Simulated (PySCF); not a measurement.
# C₄H₁₁As: NMR shifts, electronic excitations and K edges in gas and solvents, part 2 of 2

PySCF 2.14.0. Atoms count from 0. The steps go on from the part before.

### 6 Excited states and response: CAM-B3LYP/def2-SVPD in benzene

What the job is given:

```
{"job": {"kind": "uv", "xc": "CAM-B3LYP", "basis": "def2-SVPD", "solvent": "benzene", "nstates": 6, "ntriplets": 0}, "charge": 0, "multiplicity": 1}
C     -2.161254     0.156100     0.579926
C     -1.171349    -0.165313    -0.529774
C     -0.069404    -1.138047    -0.124566
As     1.102213    -0.456534     1.326194
C      2.094936     0.864477     0.253502
H     -2.650492    -0.758633     0.951954
H     -2.950147     0.838197     0.228818
H     -1.667333     0.632422     1.441920
H     -0.719607     0.769034    -0.907581
H     -1.715739    -0.593089    -1.389878
H      0.562402    -1.391626    -0.989871
H     -0.508333    -2.080309     0.244763
H      2.134724    -1.571198     1.168192
H      2.380512     0.470379    -0.732293
H      1.469699     1.758652     0.117212
H      3.000777     1.165626     0.799007
```

With the program's defaults for keys left out, this is: TDDFT CAM-B3LYP/def2-SVPD, vertical, IEF-PCM benzene (non-equilibrium linear response), core orbitals frozen in the response.

Log:

```text
coarse grid: 55248 points
cycle   1  E = -2394.5301092535  dE = -5.727e-01  |g| = 3.318e-01  |ddm| = 5.076e+00
cycle   2  E = -2394.5393132225  dE = -9.204e-03  |g| = 2.781e-01  |ddm| = 7.640e-01
cycle   3  E = -2394.5545555565  dE = -1.524e-02  |g| = 3.063e-02  |ddm| = 3.438e-01
cycle   4  E = -2394.5548112111  dE = -2.557e-04  |g| = 1.051e-02  |ddm| = 6.729e-02
cycle   5  E = -2394.5548422557  dE = -3.104e-05  |g| = 3.104e-03  |ddm| = 1.935e-02
cycle   6  E = -2394.5548449539  dE = -2.698e-06  |g| = 5.568e-04  |ddm| = 5.820e-03
final grid: 117000 points
cycle   7  E = -2394.5548392636  dE = -1.728e-07  |g| = 4.621e-04  |ddm| = 6.179e-03
cycle   8  E = -2394.5548392715  dE = -7.895e-09  |g| = 4.657e-04  |ddm| = 1.478e-03
cycle   9  E = -2394.5548393270  dE = -5.554e-08  |g| = 2.872e-05  |ddm| = 5.814e-04
cycle  10  E = -2394.5548393275  dE = -4.261e-10  |g| = 1.374e-05  |ddm| = 1.327e-04
converged SCF energy = -2394.5548393275

Static polarisability (au): isotropic 95.926, principal 87.747 93.714 106.318

Singlet excitations
state   eV       nm        f      main configurations
  1   6.0713    204.2   0.07369   H->L 0.87
  2   6.3362    195.7   0.15426   H->L+1 0.86
  3   6.7781    182.9   0.21676   H->L+2 0.69, H->L+4 0.22
  4   7.4856    165.6   0.05366   H->L+4 0.53, H->L+3 0.13, H->L+5 0.10
  5   7.6775    161.5   0.03589   H->L+3 0.59, H->L+2 0.15, H->L+4 0.09
  6   7.7599    159.8   0.03158   H-1->L 0.72
```

Run time: 52 s. Hardware: 1 thread, shared host.

Key values: HOMO -7.93 eV, LUMO 1.19 eV; lowest singlet 6.07 eV.

### 7 Ultraviolet spectrum: CAM-B3LYP/def2-SVPD in dimethylsulfoxide

The job, as its differences from that of step 6:

```diff
@@ -1,2 +1,2 @@
-{"job": {"kind": "uv", "xc": "CAM-B3LYP", "basis": "def2-SVPD", "solvent": "benzene", "nstates": 6, "ntriplets": 0}, "charge": 0, "multiplicity": 1}
+{"job": {"kind": "uv", "xc": "CAM-B3LYP", "basis": "def2-SVPD", "solvent": "dimethylsulfoxide", "nstates": 6, "ntriplets": 0}, "charge": 0, "multiplicity": 1}
 C     -2.161254     0.156100     0.579926
```

Method: TDDFT CAM-B3LYP/def2-SVPD, vertical, IEF-PCM dimethylsulfoxide (non-equilibrium linear response), core orbitals frozen in the response.

Log:

```text
coarse grid: 55248 points
cycle   1  E = -2394.5319522559  dE = -5.742e-01  |g| = 3.302e-01  |ddm| = 5.074e+00
cycle   2  E = -2394.5413751840  dE = -9.423e-03  |g| = 2.754e-01  |ddm| = 7.628e-01
cycle   3  E = -2394.5561343075  dE = -1.476e-02  |g| = 2.885e-02  |ddm| = 3.414e-01
cycle   4  E = -2394.5563684093  dE = -2.341e-04  |g| = 9.213e-03  |ddm| = 6.870e-02
cycle   5  E = -2394.5563925516  dE = -2.414e-05  |g| = 2.963e-03  |ddm| = 1.935e-02
cycle   6  E = -2394.5563952589  dE = -2.707e-06  |g| = 5.482e-04  |ddm| = 6.994e-03
final grid: 117000 points
cycle   7  E = -2394.5563898884  dE = -2.412e-07  |g| = 4.097e-04  |ddm| = 6.635e-03
cycle   8  E = -2394.5563899103  dE = -2.194e-08  |g| = 3.949e-04  |ddm| = 1.709e-03
cycle   9  E = -2394.5563899498  dE = -3.947e-08  |g| = 3.565e-05  |ddm| = 5.493e-04
cycle  10  E = -2394.5563899511  dE = -1.305e-09  |g| = 1.714e-05  |ddm| = 3.507e-04
cycle  11  E = -2394.5563899513  dE = -1.601e-10  |g| = 5.655e-06  |ddm| = 1.243e-04
converged SCF energy = -2394.5563899513

Static polarisability (au): isotropic 117.861, principal 110.807 117.606 125.170

Singlet excitations
state   eV       nm        f      main configurations
  1   6.1435    201.8   0.07554   H->L 0.87
  2   6.3919    194.0   0.15839   H->L+1 0.86
  3   6.7725    183.1   0.23439   H->L+2 0.82, H->L+4 0.12
  4   7.5974    163.2   0.05403   H->L+4 0.60, H->L+3 0.09, H->L+5 0.09
  5   7.7532    159.9   0.04839   H->L+3 0.40, H-1->L 0.39
  6   7.7782    159.4   0.01823   H-1->L 0.40, H->L+3 0.27
```

Wall time 45 s (1 thread, shared host).

Key values: HOMO -7.95 eV, LUMO 1.26 eV; lowest singlet 6.14 eV.

### 8 K-edge absorption: BHandHLYP/def2-SVPD+aug-pcX-1+pcseg-1

The job, as its differences from that of step 7:

```diff
@@ -1,2 +1,2 @@
-{"job": {"kind": "uv", "xc": "CAM-B3LYP", "basis": "def2-SVPD", "solvent": "dimethylsulfoxide", "nstates": 6, "ntriplets": 0}, "charge": 0, "multiplicity": 1}
+{"job": {"kind": "xas", "xc": "BHandHLYP", "basis": {"default": "aug-pcX-1", "H": "pcseg-1", "As": "def2-SVPD"}}, "charge": 0, "multiplicity": 1}
 C     -2.161254     0.156100     0.579926
```

Level: core-valence-separated TDA BHandHLYP/aug-pcX-1 H:pcseg-1 As:def2-SVPD, K edges, non-relativistic, gas phase.

Log:

```text
coarse grid: 55248 points
cycle   1  E = -2394.4658118862  dE = -5.592e-01  |g| = 3.070e-01  |ddm| = 4.010e+00
cycle   2  E = -2394.4803826778  dE = -1.457e-02  |g| = 2.170e-01  |ddm| = 6.500e-01
cycle   3  E = -2394.4909603991  dE = -1.058e-02  |g| = 4.466e-02  |ddm| = 3.207e-01
cycle   4  E = -2394.4914838254  dE = -5.234e-04  |g| = 1.122e-02  |ddm| = 7.002e-02
cycle   5  E = -2394.4915179605  dE = -3.414e-05  |g| = 3.072e-03  |ddm| = 1.800e-02
cycle   6  E = -2394.4915202818  dE = -2.321e-06  |g| = 6.341e-04  |ddm| = 3.925e-03
final grid: 117000 points
cycle   7  E = -2394.4915138536  dE = -1.413e-07  |g| = 5.424e-04  |ddm| = 5.034e-03
cycle   8  E = -2394.4915138585  dE = -4.977e-09  |g| = 5.317e-04  |ddm| = 1.112e-03
cycle   9  E = -2394.4915139310  dE = -7.244e-08  |g| = 3.139e-05  |ddm| = 5.124e-04
cycle  10  E = -2394.4915139312  dE = -2.592e-10  |g| = 1.025e-05  |ddm| = 5.668e-05
converged SCF energy = -2394.4915139312

C K edge
   eV          f      from atoms
  285.191   0.01376   C4
  285.286   0.00833   C0
  285.291   0.03587   C2
  285.531   0.01334   C1
  285.632   0.02286   C2
  285.645   0.03527   C4
  285.945   0.02385   C0
  286.075   0.02599   C0
  286.088   0.02308   C2
  286.153   0.03557   C1
  286.161   0.02369   C4
  286.268   0.02922   C4
  286.383   0.00225   C0
  286.589   0.00660   C4
  286.685   0.00700   C2
  286.745   0.00387   C1
  286.839   0.00388   C1
  286.914   0.00635   C0
  286.938   0.00098   C2
  287.036   0.00269   C4
```

Run time: 24 s. Hardware: 1 thread, shared host.

### 9 Side by side: NMR shifts

Shifts (ppm) of some atoms, chosen among heavy atoms and hydrogens apart, means over like atoms, with basis size and wall time:

```
                               run    C2    C1    C0   C4   H10   H13  As3  functions  time
          PBE0/pcSseg-1 in benzene  28.8  21.0  15.1  4.8  1.64  0.92  356        164  34 s
PBE0/pcSseg-1 in dimethylsulfoxide  29.4  21.2  15.4  4.9  1.70  0.97  354        164  29 s
```

The continuum's effect on the ground state:

```csv
solvent,ε,polarisation energy (Eh),μ (D)
benzene,2.27,-0.0013,1.34
dimethylsulfoxide,46.83,-0.0032,1.63
```

### 10 Run by run: electronic excitations

Excitations and ground-state properties, with basis size and wall time:

```
                                     run  lowest singlet (eV)  brightest (eV)      f  gap (eV)  α (Å³)  μ (D)  functions  time
                     CAM-B3LYP/def2-SVPD                 6.09            6.87  0.148      9.05   12.25   1.11        206  56 s
          CAM-B3LYP/def2-SVPD in benzene                 6.07            6.78  0.217      9.12   14.21   1.31        206  52 s
CAM-B3LYP/def2-SVPD in dimethylsulfoxide                 6.14            6.77  0.234      9.21   17.47   1.64        206  45 s
```

The continuum's effect on the ground state:

```
          solvent      ε  polarisation energy (Eh)  μ (D)
          benzene   2.27                   -0.0012   1.31
dimethylsulfoxide  46.83                   -0.0032   1.64
```

### 11 Outcome

The summary covers parts 1 to 2.

| quantity | value |
| --- | --- |
| point group | C1 |
| rotational constants (main isotopes) | 5.15, 1.77, 1.65 GHz |
| 13C shifts against TMS (PBE0/pcSseg-1, benzene) | 28.8, 21.0, 15.1, 4.8 ppm |
| 1H shifts against TMS (PBE0/pcSseg-1, benzene, means over atoms taken as alike) | 3.20, 1.64, 1.48, 1.01, 0.92 ppm |
| 75As shifts against AsH3 (PBE0/pcSseg-1, benzene) | 356 ppm |
| lowest singlet (CAM-B3LYP/def2-SVPD) | 6.09 eV (204 nm), f = 0.045 |
| brightest single state of those computed | state 3, 6.87 eV, f = 0.148 |
| C K edge | first line 285.19 eV, strongest 285.29 eV (f = 0.036) |
| range of the shift of As3 | 354 to 356 ppm |
| range of the lowest singlet | 6.07 to 6.14 eV |

In words: The optimisation took 3 steps and gained 0.044 eV; among the close pairs (by a distance rule), As3–H12 changed most, from 1.510 to 1.528 Å. No frequency check was run at this level, so the end point may be a saddle. At PBE0/pcSseg-1: The widest tensor belongs to As3: span 219 ppm, with a paramagnetic part of -1318 ppm. The first singlet state (HOMO→LUMO 0.88) lies at 6.09 eV and is weak; of the 6 states computed, the strongest absorption comes from state 3 at 6.87 eV. At the C edge the strongest single line lifts a 1s electron of C2 into several orbitals, led by LUMO+10 (weight 0.20), 0.1 eV above the first line. Absolute edge energies from this method are off by several eV; spacings are better. In ppm, As3 moves most: its shift spreads over 2 ppm, from 354 (PBE0/pcSseg-1 in dimethylsulfoxide) to 356 (PBE0/pcSseg-1 in benzene). The continuum holds electrostatics alone: no hydrogen bonds to the solvent, and the gas-phase geometry is kept. The lowest singlet runs from 6.07 eV (CAM-B3LYP/def2-SVPD in benzene) to 6.14 eV (CAM-B3LYP/def2-SVPD in dimethylsulfoxide), while the orbital gap spans 9.05 to 9.21 eV. The lowest state need not be the same one in every run. Spin-orbit coupling is left out, which matters for shieldings and couplings at and beside the heavy atoms.
